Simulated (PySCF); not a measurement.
# C6H5BOS: a tour of settings, part 2 of 2

PySCF 2.14.0. Atoms count from 0. The steps go on from the part before.

## 5. J couplings: LC-wPBE/pcSseg-1

What the job is given:

```
{"job": {"kind": "j", "xc": "LC-wPBE", "basis": "pcSseg-1", "grid": 4}, "charge": 0, "multiplicity": 1}
B      3.079115    -0.438458     0.188865
C      1.571848    -0.259779     0.130184
C      0.841961     0.576767    -0.694199
C     -0.531518     0.476509    -0.464771
O     -1.642293     1.049577    -0.973795
C     -2.682096     0.508373    -0.301263
C     -2.289749    -0.402856     0.634213
C     -0.879839    -0.435764     0.538493
S      0.509216    -1.180919     1.206663
H      3.752026     0.186579    -0.533578
H      3.549686    -1.190222     0.949288
H      1.300070     1.221366    -1.421548
H     -3.660780     0.851323    -0.574887
H     -2.918325    -0.962968     1.294169
```

Method: LC-wPBE/pcSseg-1 indirect spin-spin coupling, non-relativistic, gas phase.

The log of the run:

```text
coarse grid: 13416 points
cycle   1  E = -729.2905722556  dE =  2.533e+00  |g| = 5.400e-01  |ddm| = 3.875e+00
cycle   2  E = -729.3253589692  dE = -3.479e-02  |g| = 5.076e-01  |ddm| = 8.517e-01
cycle   3  E = -729.3716688209  dE = -4.631e-02  |g| = 8.272e-02  |ddm| = 3.853e-01
cycle   4  E = -729.3733705872  dE = -1.702e-03  |g| = 4.128e-02  |ddm| = 1.377e-01
cycle   5  E = -729.3738400639  dE = -4.695e-04  |g| = 1.248e-02  |ddm| = 5.353e-02
cycle   6  E = -729.3739117686  dE = -7.170e-05  |g| = 4.033e-03  |ddm| = 2.277e-02
cycle   7  E = -729.3739264273  dE = -1.466e-05  |g| = 2.249e-03  |ddm| = 9.917e-03
cycle   8  E = -729.3739315659  dE = -5.139e-06  |g| = 8.295e-04  |ddm| = 6.913e-03
final grid: 335248 points
cycle   9  E = -729.4542360187  dE = -5.378e-05  |g| = 8.138e-03  |ddm| = 4.755e-02
cycle  10  E = -729.4542377437  dE = -1.725e-06  |g| = 7.103e-03  |ddm| = 1.129e-02
cycle  11  E = -729.4542459928  dE = -8.249e-06  |g| = 1.125e-03  |ddm| = 5.351e-03
cycle  12  E = -729.4542462739  dE = -2.812e-07  |g| = 2.964e-04  |ddm| = 8.715e-04
cycle  13  E = -729.4542463006  dE = -2.667e-08  |g| = 1.057e-04  |ddm| = 4.266e-04
cycle  14  E = -729.4542463062  dE = -5.546e-09  |g| = 4.194e-05  |ddm| = 1.967e-04
cycle  15  E = -729.4542463075  dE = -1.353e-09  |g| = 1.780e-05  |ddm| = 9.446e-05
cycle  16  E = -729.4542463038  dE =  3.763e-09  |g| = 6.692e-06  |ddm| = 7.270e-05
cycle  17  E = -729.4542463038  dE = -3.638e-11  |g| = 2.281e-06  |ddm| = 2.149e-05
converged SCF energy = -729.4542463038

Indirect spin-spin couplings (Hz)
  i      j    bonds     total        FC       PSO       DSO        SD
  0 B    1 C    1     80.204    82.701    -2.518     0.256    -0.236
  0 B    2 C    2      7.421     5.964     0.523    -0.025     0.958
  0 B    3 C    3      4.272     4.461     0.139    -0.063    -0.265
  0 B    5 C    5      1.708     1.197     0.016    -0.081     0.576
  0 B    6 C    4     -0.445    -0.188     0.090    -0.084    -0.263
  0 B    7 C    3      4.974     4.037     0.298    -0.085     0.725
  0 B    8 S    2      6.095     5.588     0.451    -0.005     0.061
  0 B    9 H    1    127.845   128.486    -1.511     0.479     0.391
  0 B   10 H    1    126.955   127.549    -1.493     0.496     0.403
  0 B   11 H    3      2.524     2.540     0.028    -0.049     0.006
  0 B   12 H    6     -0.262    -0.225     0.241    -0.306     0.028
  1 C    9 H    2      4.160     4.628    -0.480     0.012         -
  1 C   10 H    2     -0.585    -0.152    -0.449     0.016         -
  1 C   11 H    2      3.017     4.303    -1.029    -0.257         -
  1 C   12 H    5     -1.995    -1.803     0.141    -0.333         -
  1 C   13 H    4      1.141     1.265     0.210    -0.334         -
  2 C    9 H    3      1.929     1.901    -0.048     0.076         -
  2 C   10 H    3      5.075     5.090     0.285    -0.300         -
  2 C   11 H    1    163.206   162.300    -0.076     0.982         -
  2 C   12 H    4      2.558     2.607     0.346    -0.396         -
  2 C   13 H    4     -1.279    -1.160     0.283    -0.401         -
  3 C    9 H    4      0.479     0.462     0.152    -0.135         -
  3 C   10 H    4      1.797     1.873     0.137    -0.213         -
  3 C   11 H    2     -2.904    -2.238    -0.530    -0.136         -
  3 C   12 H    3      4.644     4.733     0.514    -0.603         -
  3 C   13 H    3      5.592     5.771     0.297    -0.476         -
  4 O   10 H    5     -0.362    -0.433    -0.052     0.123         -
  4 O   11 H    3      0.631     0.485     0.130     0.016         -
  4 O   12 H    2    -15.353   -16.273     0.767     0.153         -
  4 O   13 H    3     -1.713    -2.053     0.011     0.328         -
  5 C    9 H    6     -0.999    -0.929     0.131    -0.201         -
  5 C   10 H    6     -0.978    -0.880     0.120    -0.219         -
  5 C   11 H    4      1.593     1.615     0.350    -0.372         -
  5 C   12 H    1    185.844   185.115    -0.284     1.013         -
  5 C   13 H    2      3.451     4.867    -1.032    -0.384         -
  6 C    9 H    5      1.210     1.269     0.160    -0.219         -
  6 C   10 H    5      0.671     0.741     0.137    -0.207         -
  6 C   11 H    4     -1.449    -1.318     0.267    -0.398         -
  6 C   12 H    2      4.167     5.259    -0.619    -0.472         -
  6 C   13 H    1    166.441   165.199     0.281     0.961         -
  7 C    9 H    4     -0.202    -0.138     0.164    -0.228         -
  7 C   10 H    4     -1.052    -0.984     0.185    -0.253         -
  7 C   11 H    3      7.566     7.702     0.291    -0.428         -
  7 C   12 H    3      8.478     8.637     0.334    -0.494         -
  7 C   13 H    2     -2.593    -2.032    -0.359    -0.202         -
  8 S    9 H    3      5.353     5.387     0.047    -0.081         -
  8 S   10 H    3      2.713     2.592     0.097     0.024         -
  8 S   11 H    3      1.542     1.577     0.104    -0.139         -
  8 S   12 H    4      0.265     0.292     0.079    -0.106         -
  8 S   13 H    3     -0.474    -0.260    -0.182    -0.032         -
  9 H   10 H    2     -3.032    -2.612     1.670    -2.090         -
  9 H   11 H    4      0.498     0.327    -0.716     0.887         -
  9 H   12 H    7      0.306     0.458     0.602    -0.754         -
  9 H   13 H    6     -0.451    -0.244     0.649    -0.857         -
 10 H   11 H    4      0.433     0.654     0.941    -1.162         -
 10 H   12 H    7      0.211     0.412     0.631    -0.832         -
 10 H   13 H    6     -0.424    -0.197     0.485    -0.712         -
 11 H   12 H    5     -1.030    -0.852     1.082    -1.261         -
 11 H   13 H    5      0.661     0.957     1.275    -1.570         -
 12 H   13 H    3      2.909     3.183     0.843    -1.117         -
```

Run time: 4.6 min. Hardware: 1 thread of Intel Xeon at 2.50GHz, shared host; peak memory 0.97 GiB.

The run ended normally, but its values are not to be used for the molecule: the state lies near a triplet instability (lowest triplet Hessian root 0.043 Eh), which can inflate the couplings, so they are set aside. Its HOMO lies at -9.12 eV, against -7.06 eV in step 2 (PBE0/pcSseg-0), a different level, so the two don't compare directly.

## 6. Excited states and response: B3LYP/def2-SVP

Settings changed since step 5:

```diff
@@ -1,2 +1,2 @@
-{"job": {"kind": "j", "xc": "LC-wPBE", "basis": "pcSseg-1", "grid": 4}, "charge": 0, "multiplicity": 1}
+{"job": {"kind": "uv", "xc": "B3LYP", "basis": "def2-SVP", "nstates": 25, "ntriplets": 5, "tda": true, "scf": {"conv": 0.01, "max_cycle": 70}}, "charge": 0, "multiplicity": 1}
 B      3.079115    -0.438458     0.188865
```

Method: TDA B3LYP/def2-SVP, vertical, gas phase, core orbitals frozen in the response.

The log of the run:

```text
final grid: 128272 points
cycle   1  E = -729.4566082513  dE =  1.742e+00  |g| = 4.962e-01  |ddm| = 4.742e+00
cycle   2  E = -729.3865801986  dE =  7.003e-02  |g| = 7.461e-01  |ddm| = 1.232e+00
cycle   3  E = -729.5134155481  dE = -1.268e-01  |g| = 1.440e-01  |ddm| = 8.153e-01
cycle   4  E = -729.5179117043  dE = -4.496e-03  |g| = 6.287e-02  |ddm| = 2.090e-01
converged SCF energy = -729.5179117043

Static polarisability (au): isotropic 97.691, principal 43.775 87.784 161.514

Singlet excitations
state   eV       nm        f      main configurations
  1   4.4021    281.6   0.11448   H-1->L 0.75, H->L 0.18
  2   4.5177    274.4   0.63015   H->L 0.74, H-1->L 0.19
  3   5.4520    227.4   0.00031   H-3->L 0.98
  4   5.8056    213.6   0.04732   H-2->L 0.68, H->L+1 0.26
  5   5.9919    206.9   0.00163   H-4->L 0.95
  6   6.2581    198.1   0.00000   H->L+2 0.95
  7   6.2950    197.0   0.02578   H-1->L+1 0.69, H->L+1 0.16
  8   6.5030    190.7   0.00082   H-5->L 0.80, H-1->L+2 0.16
  9   6.5031    190.7   0.00025   H-1->L+2 0.81, H-5->L 0.17
 10   6.5920    188.1   0.00407   H->L+1 0.48, H-1->L+1 0.22, H-2->L 0.18
 11   7.0210    176.6   0.01133   H->L+3 0.75, H-2->L+1 0.11
 12   7.2775    170.4   0.00017   H->L+4 0.91
 13   7.2890    170.1   0.20178   H-1->L+3 0.72, H->L+5 0.16
 14   7.3686    168.3   0.00004   H-7->L 0.96
 15   7.5364    164.5   0.00864   H-6->L 0.77, H-1->L+3 0.10
 16   7.8740    157.5   0.00025   H-1->L+4 0.52, H->L+6 0.38
 17   7.9183    156.6   0.00256   H->L+6 0.54, H-1->L+4 0.38
 18   8.0230    154.5   0.00043   H-3->L+1 0.83
 19   8.1649    151.9   0.04545   H->L+5 0.53, H-2->L+1 0.14
 20   8.3136    149.1   0.01105   H-8->L 0.55, H->L+7 0.31
 21   8.3259    148.9   0.00013   H->L+7 0.52, H-8->L 0.25, H->L+8 0.15
 22   8.4221    147.2   0.00127   H->L+8 0.56, H-2->L+2 0.20, H->L+7 0.11
 23   8.4406    146.9   0.09684   H-1->L+5 0.69
 24   8.4891    146.1   0.00051   H-4->L+1 0.68, H-8->L 0.10, H-4->L+3 0.08
 25   8.5088    145.7   0.00247   H-1->L+6 0.72, H->L+8 0.12

Triplet excitations (Tamm-Dancoff, eV): 2.7001 3.3310 4.5687 5.0617 5.1832
```

Wall time 69 s (1 thread of Intel Xeon at 2.50GHz, shared host); peak memory 0.76 GiB.

A normal end doesn't make this result sound: the SCF threshold of 0.01 Eh is far too loose. Its HOMO lies at -6.45 eV, against -7.88 eV in step 3 (CAM-B3LYP/def2-SVPD), a different level, so the two don't compare directly.

## 7. Side by side: electronic excitations

Excitations and ground-state properties, with basis size and wall time:

| run | lowest singlet (eV) | brightest (eV) | f | gap (eV) | α (Å³) | μ (D) | functions | time |
| --- | --- | --- | --- | --- | --- | --- | --- | --- |
| CAM-B3LYP/def2-SVPD | 4.30 | 4.30 | 0.472 | 6.70 | 16.17 | 2.46 | 230 | 3.6 min |
| HCTH407/6-311G** | 4.00 | 4.34 | 0.524 | 3.00 | 15.25 | 3.01 | 200 | 3.3 min |

## 8. Results

The summary covers parts 1 to 2.

| quantity | value |
| --- | --- |
| 13C shifts against TMS (PBE0/pcSseg-0) | 172.5, 167.8, 166.3, 160.1, 139.5, 119.3 ppm |
| 1H shifts against TMS (PBE0/pcSseg-0, means over atoms taken as alike) | 7.97, 7.85, 7.75, 6.86 ppm |
| 11B shifts against BF3·OEt2 (PBE0/pcSseg-0) | 64.1 ppm |
| 17O shifts against H2O (PBE0/pcSseg-0) | 282.0 ppm |
| shieldings of S (PBE0/pcSseg-0) | S8 373.6 ppm |
| lowest singlet (CAM-B3LYP/def2-SVPD) | 4.30 eV (288 nm), f = 0.472 |
| lowest triplet | 2.75 eV |
| range of the lowest singlet | 4.00 to 4.30 eV |
| property runs in this session | 5, of which 0 failed and 2 gave unsound results |

In words: Single values in the summary come from the first run of each kind that ended normally (PBE0/pcSseg-0; CAM-B3LYP/def2-SVPD), which need not be the best level. At PBE0/pcSseg-0: Shielding is most anisotropic at O4 (span 400 ppm, paramagnetic term -350 ppm). NICS(1)zz of -22 ppm above the planar ring from C1 marks a diatropic (aromatic) ring current. NICS(1)zz of -21 ppm above the planar ring from C3 marks a diatropic (aromatic) ring current. The lowest singlet, at 4.30 eV, is HOMO→LUMO 0.93 and is bright. The lowest triplet lies 1.55 eV below the lowest singlet (triplets in Tamm-Dancoff, singlets in full TDDFT). The lowest singlet runs from 4.00 eV (HCTH407/6-311G**) to 4.30 eV (CAM-B3LYP/def2-SVPD), while the orbital gap spans 3.00 to 6.70 eV. The lowest state need not be the same one in every run. The runs solved for a few states only, so the brightest column depends on that window.
